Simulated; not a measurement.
# Eu(NC)2: plane waves, with and without spin–orbit coupling, part 2 of 4

Aim: solve Eu(NC)2 in a box with plane waves and see what spin–orbit coupling and a Hubbard U change. It is a constructed species; whether it can be made isn't addressed.

DFT PBE, plane waves, PAW, molecule in a box with 9 Å of vacuum. The steps go on from the part before.

### 3 Spin–orbit coupling

input.yaml reads:

```yaml
crystal:
  lattice:
    - [9.17, 0.0, 0.0]
    - [0.0, 10.1, 0.0]
    - [0.0, 0.0, 14.45]
  atoms:
    - { symbol: Eu, position: [0.50659651, 0.46156238, 0.50013633], spin: 7.0, spin_axis: [0.0, 0.0, 1.0] }
    - { symbol: "N", position: [0.49073064, 0.55402079, 0.65858685] }
    - { symbol: C, position: [0.50934569, 0.44554455, 0.68885398] }
    - { symbol: "N", position: [0.49073064, 0.55402079, 0.34168581] }
    - { symbol: C, position: [0.50934569, 0.44554455, 0.31141869] }
basis:
  ecutwfc: 420
  ecutrho_ratio: 4
kpoints:
  mp_grid: { grid: [1, 1, 1] }
hamiltonian:
  xc: pbe
scf:
  occupations: { method: gaussian, width: 0.01 }
output:
  forces: true
  eigenvalues: true
  populations: true
  hubbard: { sites: [{ species: Eu, l: f }] }
  write_density: true
  write_potential: true
  elf: true
  volumetric_format: npy
magnetization:
  noncollinear: true
  spin_orbit: true
```

The run is started by

```sh
$ dft run input.yaml --threads 2 --pin off --max-ram 5120MiB --backend cpu --events-out ev --progress --plain --runs-dir out
```

The program printed:

```text
Warning: RAYON_NUM_THREADS=2 ignored (pool sized by the plan → 2); use --threads N
Eu: projections on atomic orbitals take those of the free atom [Kr 4d10] 4f7 5s2 5p6 5d0 6s2, of charge +0.00 (hamiltonian.pseudopotentials.projection_atoms); the dataset's partial waves leave at most 9.9e-4 of an orbital's norm unspanned inside its sphere
band count auto-derived: 50, from the close of a first SCF at 46 (N_el = 35.0; filled up to band 35; 46 by the electrons, moments and atoms)
Engine: dft, aarch64-unknown-linux-gnu
Pseudopotentials: kind: paw_fr
Pseudopotential: Eu, paw_fr, valence charge 17, recommended cutoff 420 eV (normal), Eu.paw#standard-fr
Pseudopotential: N, paw_fr, valence charge 5, recommended cutoff 420 eV (normal), N.paw#standard-fr
Pseudopotential: C, paw_fr, valence charge 4, recommended cutoff 420 eV (normal), C.paw#standard-fr
Functional definition: PBE
  parameter kappa = 0.804
  parameter beta = 0.06672455060314922
  exchange = pbe_x(kappa = kappa, mu = beta*pi^2/3)
  correlation = pbe_c(beta = beta)
Crystal: 5 atoms, lattice volume = 1338.316 Å³
Basis set: ecut = 420 eV, 26151 PW (Γ), exchange–correlation on 128×144×200 points (8 copies of the dense FFT grid, shifted against one another)
Bands: 46, of which v1, the nominal top of the filled ones, is band 35 counted from 1 (34 counted from 0)
Symmetry: 2 space group operations
Magnetic group: BNS 6.18 (UNI 25), of the structure as read, at distance tolerance 1.1e-4 Å
k-points: 1
Projection manifold: j_resolved (fully-relativistic pseudo-atomic orbitals)
Non-local potential: Eu, projectors of the file, l = 0: 3, l = 1: 4, l = 2: 4, l = 3: 6
Non-local potential: N, projectors of the file, l = 0: 2, l = 1: 4, l = 2: 2
Non-local potential: C, projectors of the file, l = 0: 2, l = 1: 4, l = 2: 2
PAW form: soft (Blöchl's): semilocal exchange-correlation on the pseudo side does not see the compensation charge
PAW one-centre angular grid: Eu, 590 points (default); XC on 64 Gauss nodes
PAW one-centre angular grid: N, 110 points (default); XC on 64 Gauss nodes
PAW one-centre angular grid: C, 110 points (default); XC on 64 Gauss nodes
Initial density: superposition of atomic densities (neutral atoms: chi_scale 0, normalization atom)
Starting moments: Σ|m| = 7 μB on 1 of 5 sites
Initial wavefunctions: pseudopotential atomic-orbital guess
Functional: x = pbe(κ = 0.804, μ = 0.2195149727645171), c = pbe(β = 0.06672455060314922)
SCF iter   1: F=—  HF=-10047.700306 eV  |F-HF|=—  |Δ(HF+E_count)|=         —  Δρ=9.63e-2  dr2=1.84e1  dr2_m=2.84e1  ethr=3.10e-3  |M|=6.90e0 ∫|m|=6.96e0 μB  |m|>n=1.5e-1 m-floor=1.5e-1 τ_xc=0.0e0 mc-row=1.5e-1  β_m=1.00  ⟨swp⟩=6.0  Hψ=239  notcnv=0
preconditioner: auto → Resta (q_TF=auto, 1.486 Å⁻¹)  ε∞=1.5  [insulator: Δε(μ)=2.367 eV  Ē_g=6.587 eV  σ=0.010 eV  W_gap=1.00  n_scr=78 (ndim 8)  ℏωp=4.9 eV  f_vac=0.801  D(μ)=0.00/eV (n_scr^D=0)  ε∞_Penn≈1.5  vacuum switching on, ρ_ref=3.1e-3 e/Å³]
spin=Noncollinear: Resta preconditioning applied to the charge; magnetization (m_x, m_y, m_z) channels mix plain (no charge-response kernel on spin).
SCF iter   2: F=—  HF=-10036.425764 eV  |F-HF|=—  |Δ(HF+E_count)|=    1.13e1  Δρ=1.65e-2  dr2=4.31e0  dr2_m=5.04e-1  ethr=3.10e-3  |M|=6.92e0 ∫|m|=6.97e0 μB  |m|>n=4.2e-1 m-floor=4.2e-1 τ_xc=8.4e-4 mc-row=4.2e-1 uncertified=30912  β_m=1.00  ⟨swp⟩=5.0  Hψ=139  notcnv=0  defer=7
SCF iter   3: F=—  HF=-10037.685160 eV  |F-HF|=—  |Δ(HF+E_count)|=    1.26e0  Δρ=7.15e-3  dr2=5.57e-1  dr2_m=1.56e-2  ethr=3.10e-3  |M|=6.94e0 ∫|m|=7.02e0 μB  |m|>n=3.5e-1 m-floor=3.5e-1 τ_xc=1.4e-3 mc-row=3.5e-1 uncertified=13725  β_m=1.00  ⟨swp⟩=11.0  Hψ=153  notcnv=0  defer=7
SCF iter   4: F=—  HF=-10040.424675 eV  |F-HF|=—  |Δ(HF+E_count)|=    2.74e0  Δρ=4.61e-3  dr2=1.93e-1  dr2_m=6.08e-3  ethr=1.59e-3  |M|=6.94e0 ∫|m|=7.03e0 μB  |m|>n=3.7e-1 m-floor=3.7e-1 τ_xc=1.8e-3 mc-row=3.7e-1 uncertified=23203  β_m=1.00  ⟨swp⟩=12.0  Hψ=230  notcnv=0  defer=3
SCF iter   5: F=—  HF=-10042.015724 eV  |F-HF|=—  |Δ(HF+E_count)|=    1.59e0  Δρ=1.07e-3  dr2=2.41e-2  dr2_m=3.57e-3  ethr=5.50e-4  |M|=6.95e0 ∫|m|=7.01e0 μB  |m|>n=1.6e-1 m-floor=1.6e-1 τ_xc=2.3e-3 mc-row=1.6e-1 uncertified=2192  β_m=0.30  ⟨swp⟩=11.0  Hψ=114  notcnv=0  defer=4
Mixer restart at iter 5: flushing history
spin-set hold released at iteration 5 (site moments contracting): the magnetisation degrees of freedom join the quasi-Newton model from the next iteration; the mixer history was flushed
SCF iter   6: F=—  HF=-10042.650765 eV  |F-HF|=—  |Δ(HF+E_count)|=   6.35e-1  Δρ=9.99e-4  dr2=6.30e-3  dr2_m=3.07e-3  ethr=6.88e-5  |M|=6.95e0 ∫|m|=7.02e0 μB  |m|>n=1.4e-1 m-floor=1.4e-1 τ_xc=1.8e-3 mc-row=1.4e-1 uncertified=1617  β_m=0.65  ⟨swp⟩=5.0  Hψ=113  notcnv=0  defer=4
SCF iter   7: F=—  HF=-10043.369292 eV  |F-HF|=—  |Δ(HF+E_count)|=   7.19e-1  Δρ=2.12e-3  dr2=6.50e-2  dr2_m=1.10e-2  ethr=1.80e-5  |M|=6.96e0 ∫|m|=7.02e0 μB  |m|>n=3.0e-2 m-floor=3.0e-2 τ_xc=9.8e-4 mc-row=3.0e-2 uncertified=1  β_m=0.50  ⟨swp⟩=10.0  Hψ=159  notcnv=0  defer=5
SCF iter   8: F=—  HF=-10043.346220 eV  |F-HF|=—  |Δ(HF+E_count)|=   2.31e-2  Δρ=5.45e-4  dr2=5.63e-4  dr2_m=9.13e-4  ethr=1.80e-5  |M|=6.96e0 ∫|m|=7.02e0 μB  |m|>n=3.0e-2 m-floor=3.0e-2 τ_xc=1.0e-3 mc-row=3.0e-2 uncertified=45  β_m=0.61  ⟨swp⟩=7.0  Hψ=142  notcnv=0  defer=4
SCF iter   9: F=—  HF=-10043.347568 eV  |F-HF|=—  |Δ(HF+E_count)|=   1.35e-3  Δρ=2.98e-4  dr2=1.56e-3  dr2_m=1.07e-4  ethr=1.61e-6  |M|=6.96e0 ∫|m|=7.02e0 μB  |m|>n=1.3e-2 m-floor=1.3e-2 τ_xc=1.0e-3 mc-row=1.3e-2 uncertified=6  β_m=0.52  ⟨swp⟩=6.0  Hψ=119  notcnv=0  defer=4
SCF iter  10: F=—  HF=-10043.347372 eV  |F-HF|=—  |Δ(HF+E_count)|=   1.96e-4  Δρ=1.27e-4  dr2=6.15e-5  dr2_m=4.98e-5  ethr=1.61e-6  |M|=6.96e0 ∫|m|=7.02e0 μB  |m|>n=2.7e-3 m-floor=2.7e-3 τ_xc=1.1e-3 mc-row=2.7e-3 uncertified=17  β_m=0.54  ⟨swp⟩=5.0  Hψ=85  notcnv=0  defer=4
SCF iter  11: F=—  HF=-10043.347378 eV  |F-HF|=—  |Δ(HF+E_count)|=   5.89e-6  Δρ=2.63e-5  dr2=1.99e-6  dr2_m=2.15e-6  ethr=1.76e-7  |M|=6.96e0 ∫|m|=7.02e0 μB  |m|>n=4.0e-5 m-floor=4.0e-5 τ_xc=1.0e-3 mc-row=4.0e-5 uncertified=217  β_m=0.57  ⟨swp⟩=5.0  Hψ=91  notcnv=0  defer=4
SCF iter  12: F=-10043.347378 eV  HF=-10043.347378 eV  |F-HF|=2.60e-8  |Δ(HF+E_count)|=   3.55e-7  Δρ=4.79e-6  dr2=8.88e-8  dr2_m=7.70e-8  ethr=2.86e-10  |M|=6.96e0 ∫|m|=7.02e0 μB  |m|>n=0.0e0 m-floor=0.0e0 τ_xc=1.0e-3 mc-row=0.0e0 uncertified=183  ⟨swp⟩=42.0  Hψ=473  notcnv=0
SCF 1, on 46 bands, converged in 12 iterations: F = -10043.347378 eV; the run's SCF on all bands comes behind
The result of the SCF on 46 bands, without a stress, told ahead of the SCF on all bands, whose result is the run's:
SCF converged after 12 iterations
Magnetization: |M| = 6.9580 μB,  M = (+0.0000, -0.0000, +6.9580) μB
Absolute magnetization: 7.0213 μB (∫|m|, with the PAW one-centre terms)
  site 0: m = (+0.0000, +0.0000, +6.6940) μB, |m| = 6.6940 μB  (R = 1.02 Å)
  site 1: m = (+0.0000, -0.0000, -0.0047) μB, |m| = 0.0047 μB  (R = 0.49 Å)
  site 2: m = (+0.0000, -0.0000, -0.0013) μB, |m| = 0.0013 μB  (R = 0.49 Å)
  site 3: m = (-0.0000, +0.0000, -0.0047) μB, |m| = 0.0047 μB  (R = 0.49 Å)
  site 4: m = (-0.0000, +0.0000, -0.0013) μB, |m| = 0.0013 μB  (R = 0.49 Å)
Free energy (F): -10043.347378 eV
Harris-Foulkes:  -10043.347378 eV  (|F-HF|=2.60e-8)
Internal energy: -10043.347378 eV  (E = F + TS)
E sigma→0 (E₀):  -10043.347378 eV
Fermi energy:    -3.303880 eV
--- Per-component energies (eV) ---
  E_band       = -469.354432
  E_kinetic    = 768.399625
  E_local      = -7883.636837  (includes V_loc(G=0)·N_el)
  E_nonlocal   = 637.060502
  E_hartree    = 3375.839662
  E_xc         = -383.501823
  E_vxc        = -460.622254  (∫ρ·V_xc dr)
  E_paw        = -6855.402149  (= ΣΔE_a)
  E_vpaw       = -282.239944  (= ΣTr[D̂ρ^β])
  E_aug_tail   = 0.000203  (compensation charges beyond the density's cutoff)
  E_ewald      = 297.893438
  E_smearing   = -0.000000  (= −TS)
  E_closure    = -0.000000  (closes the sum)
  Σ components = -10043.347378   (vs F -10043.347378, Δ=0.00e0)
--- Forces (eV/Å), atoms counted from 1 ---
  atom   1  Eu    -0.01613008     0.11640597     0.00000000
  atom   2  N      0.10523945    -0.68632557    -0.06363670
  atom   3  C     -0.09711286     0.62797925    -0.40003656
  atom   4  N      0.10523945    -0.68632557     0.06363670
  atom   5  C     -0.09711286     0.62797925     0.40003656
  max |Σ_I F_I| component: 2.87e-4 eV/Å
--- Band table (eV) ---
  k-point 0: bands = ["-45.7143", "-42.5852", "-26.8465", "-26.0504", "-23.6150", "-22.6723", "-22.4676", "-21.5858", "-21.4207", "-21.2111", "-20.9271", "-20.4147", "-9.7256", "-9.7075", "-9.6043", "-9.5822", "-8.3716", "-8.2797", "-7.6916", "-7.6734", "-7.6061", "-7.5775", "-7.5523", "-7.4735", "-6.1488", "-6.1369", "-6.0724", "-6.0651", "-4.4619", "-4.2729", "-4.1131", "-3.9517", "-3.9348", "-3.9248", "-3.9159", "-2.6918", "-2.2283", "-1.9952", "-1.9477", "-1.7199", "-1.4671", "-1.3047", "-1.0012", "-0.9354", "-0.4932", "-0.4222"]
Bands: 50, of which v1, the nominal top of the filled ones, is band 35 counted from 1 (34 counted from 0)
Projection manifold: j_resolved (fully-relativistic pseudo-atomic orbitals)
Initial density: handed on by an earlier stage of this run
Starting moments: Σ|m| = 7 μB on 1 of 5 sites; this step starts from the density that it was given
iter 1 solved again at ethr=1.56e-6 eV; its pass at ethr=3.10e-3 eV (dr2=5.47e-4 eV) is discarded
SCF iter   1: F=—  HF=-10043.347377 eV  |F-HF|=—  |Δ(HF+E_count)|=         —  Δρ=4.71e-6  dr2=1.04e-7  dr2_m=7.42e-8  ethr=1.56e-6  |M|=6.96e0 ∫|m|=7.02e0 μB  |m|>n=0.0e0 m-floor=0.0e0 τ_xc=1.0e-3 mc-row=0.0e0 uncertified=248  β_m=0.30  ⟨swp⟩=17.0  Hψ=604  notcnv=0
eigensolver tolerance schedule: the retry pair's looser diagonalisation over-reported the residual by 5243.80 of it (diagonalisation noise at an unbounded share of the residual, at the tolerance the schedule requests for it); recorded, not acted on — ethr = c·dr2/N_el stays at c = 1.0e-1
preconditioner: auto → Resta (q_TF=auto, 1.486 Å⁻¹)  ε∞=1.8  [insulator: Δε(μ)=1.224 eV  Ē_g=5.610 eV  σ=0.010 eV  W_gap=1.00  n_scr=78 (ndim 8)  ℏωp=4.9 eV  f_vac=0.857  D(μ)=0.00/eV (n_scr^D=0)  ε∞_Penn≈1.8  vacuum switching on, ρ_ref=2.3e-3 e/Å³]
spin=Noncollinear: Resta preconditioning applied to the charge; magnetization (m_x, m_y, m_z) channels mix plain (no charge-response kernel on spin).
SCF iter   2: F=—  HF=-10043.347378 eV  |F-HF|=—  |Δ(HF+E_count)|=   1.59e-6  Δρ=3.25e-6  dr2=4.06e-8  dr2_m=3.67e-8  ethr=2.86e-10  |M|=6.96e0 ∫|m|=7.02e0 μB  |m|>n=0.0e0 m-floor=0.0e0 τ_xc=1.0e-3 mc-row=0.0e0 uncertified=255  β_m=0.40  ⟨swp⟩=19.0  Hψ=566  notcnv=0
SCF iter   3: F=-10043.347378 eV  HF=-10043.347378 eV  |F-HF|=1.02e-8  |Δ(HF+E_count)|=   1.05e-8  Δρ=2.10e-6  dr2=6.10e-9  dr2_m=1.57e-8  ethr=1.16e-10  |M|=6.96e0 ∫|m|=7.02e0 μB  |m|>n=0.0e0 m-floor=0.0e0 τ_xc=1.0e-3 mc-row=0.0e0 uncertified=185  ⟨swp⟩=9.0  Hψ=329  notcnv=0
SCF 2 converged in 3 iterations: F = -10043.347378 eV  dr2 = 6.10e-9
WARN: The output density's exchange-correlation potential varies sharply where the density is thin. Do not read a vacuum level from v_tot or v_xc, or from such a field of the output density. On a cell that repeats whose density bears no net charge and no dipole along the vacuum's axis use v_es (v_loc + v_h of the components); under efield.dipole_correction with no amplitude use v_es + v_field, which holds any external_charges[].barrier, or the levels of the report's work_function block, which leave it out; under a non-zero efield.amplitude the vacuum is tilted and has no level; on a cell that repeats and bears such a dipole with no correction it is tilted too, and efield.dipole_correction with no amplitude gives each side of its ramp a level where efield: is served; in a cell that repeats whose density bears a net charge (total_charge, or a fill off its count) it is curved and has none; of a slab under crystal.periodic whose density bears no net charge use v_es, which has a level on each side, short of where the two are joined; of another it falls or rises all the way out and has none; of a slab beside external_charges read slab_vacuum_level instead, which it has where they leave it neutral. The grid or the basis barely resolves most such structure, and the values can differ between equally converged runs; as a rule a tighter scf.convergence.dr2_threshold does not remove it. Where the density itself ripples (under the LDA too) a higher basis.ecutwfc lessens it. The files hold the spikes' plane waves up to the density's cutoff. Files: v_tot_of_output_density and the like, and their columns of v_z.tsv (output.write_potential); v_xc_of_output_density and the like, and their columns of v_comp_z.tsv (output.write_potential_components). Measured: with its Gaussian average of σ = 0.25 Å subtracted twice, the exchange-correlation potential is over 0.1 eV at 3935 of the grid points where the equally averaged density (valence and model cores) is under 1e-3 e/Å³, and 0.974 eV at the most among them, at an averaged density of 6.8e-6 e/Å³. The input density's (outcome.potential() and, of a run that writes arrays, v_tot and v_xc) is over 0.1 eV, so measured, at 3944 points of its own thin density, 0.972 eV at the most. See output.write_potential in the manual, Limitations
SCF converged after 15 iterations (12 of them on 46 bands)
Magnetization: |M| = 6.9580 μB,  M = (-0.0000, +0.0000, +6.9580) μB
Absolute magnetization: 7.0213 μB (∫|m|, with the PAW one-centre terms)
  site 0: m = (+0.0000, +0.0000, +6.6940) μB, |m| = 6.6940 μB  (R = 1.02 Å)
  site 1: m = (+0.0000, -0.0000, -0.0047) μB, |m| = 0.0047 μB  (R = 0.49 Å)
  site 2: m = (+0.0000, -0.0000, -0.0013) μB, |m| = 0.0013 μB  (R = 0.49 Å)
  site 3: m = (-0.0000, +0.0000, -0.0047) μB, |m| = 0.0047 μB  (R = 0.49 Å)
  site 4: m = (-0.0000, +0.0000, -0.0013) μB, |m| = 0.0013 μB  (R = 0.49 Å)
Free energy (F): -10043.347378 eV
Harris-Foulkes:  -10043.347378 eV  (|F-HF|=1.02e-8)
Internal energy: -10043.347378 eV  (E = F + TS)
E sigma→0 (E₀):  -10043.347378 eV
Fermi energy:    -3.304059 eV
--- Per-component energies (eV) ---
  E_band       = -469.357646
  E_kinetic    = 768.399171
  E_local      = -7883.640421  (includes V_loc(G=0)·N_el)
  E_nonlocal   = 637.061079
  E_hartree    = 3375.842732
  E_xc         = -383.501767
  E_vxc        = -460.622164  (∫ρ·V_xc dr)
  E_paw        = -6855.401812  (= ΣΔE_a)
  E_vpaw       = -282.241074  (= ΣTr[D̂ρ^β])
  E_aug_tail   = 0.000203  (compensation charges beyond the density's cutoff)
  E_ewald      = 297.893438
  E_smearing   = -0.000000  (= −TS)
  E_closure    = -0.000000  (closes the sum)
  Σ components = -10043.347378   (vs F -10043.347378, Δ=0.00e0)
--- Forces (eV/Å), atoms counted from 1 ---
  atom   1  Eu    -0.01624467     0.11676872     0.00000000
  atom   2  N      0.10523740    -0.68635351    -0.06369945
  atom   3  C     -0.09710832     0.62790911    -0.39993178
  atom   4  N      0.10523740    -0.68635351     0.06369945
  atom   5  C     -0.09710832     0.62790911     0.39993178
  max |Σ_I F_I| component: 1.20e-4 eV/Å
--- Band table (eV) ---
  k-point 0: bands = ["-45.7145", "-42.5854", "-26.8467", "-26.0506", "-23.6152", "-22.6725", "-22.4677", "-21.5859", "-21.4206", "-21.2112", "-20.9271", "-20.4148", "-9.7256", "-9.7074", "-9.6043", "-9.5822", "-8.3716", "-8.2797", "-7.6916", "-7.6734", "-7.6061", "-7.5775", "-7.5523", "-7.4735", "-6.1488", "-6.1369", "-6.0725", "-6.0652", "-4.4622", "-4.2732", "-4.1133", "-3.9520", "-3.9350", "-3.9251", "-3.9162", "-2.6919", "-2.2284", "-1.9954", "-1.9478", "-1.7201", "-1.4671", "-1.3047", "-1.0012", "-0.9355", "-0.4932", "-0.4223", "-0.1842", "-0.0717", "0.1126", "0.1652"]
--- Löwdin populations: 5 sites ---
  site symbol       q [e]
     0     Eu     15.9167
     1      N      5.2765
     2      C      4.1222
     3      N      5.2765
     4      C      4.1222
  spilling = 0.008170 (of n_electrons = 35.000000)
--- Occupation matrices: 1 shell (Löwdin-built; ε = 2.00e-2, provisional) ---
  Eu0 f_4F: site group Cs (m)
  Eu0 f_4F spinor Tr n = 7.0045  λ = 0.000 0.000 0.001 0.002 0.005 0.007 0.010 0.987 0.997 0.999 0.999 0.999 0.999 0.999  [7× z3 0.14 E1/2(1.00) | 7× y(3x2-y2) 0.14 E1/2(1.00)]
  Tr n, λ and their labels are of the run-group-symmetrised matrices; stabiliser: 2 of 4 elements of G0×{1,Θ} (closed), max defect 8.4e-16 at τ = 4.2e-3
```

Run time: 2.1 min. Hardware: 2 threads of Arm Neoverse N1, shared host; peak memory 2 GiB.

Levels from the highest filled one (eV). Filled: -2.22, -2.16, -2.15, -0.55, -0.36, -0.20, -0.04, -0.02, -0.01, 0.00. Empty: 1.22, 1.69, 1.92, 1.97, 2.20, 2.45, 2.61, 2.92.

The f shell of Eu1 holds 7.00 electrons, with a spin moment of 6.92 μB and an orbital moment of 0.02 μB, along it.

(Continued in part 3 of 4.)
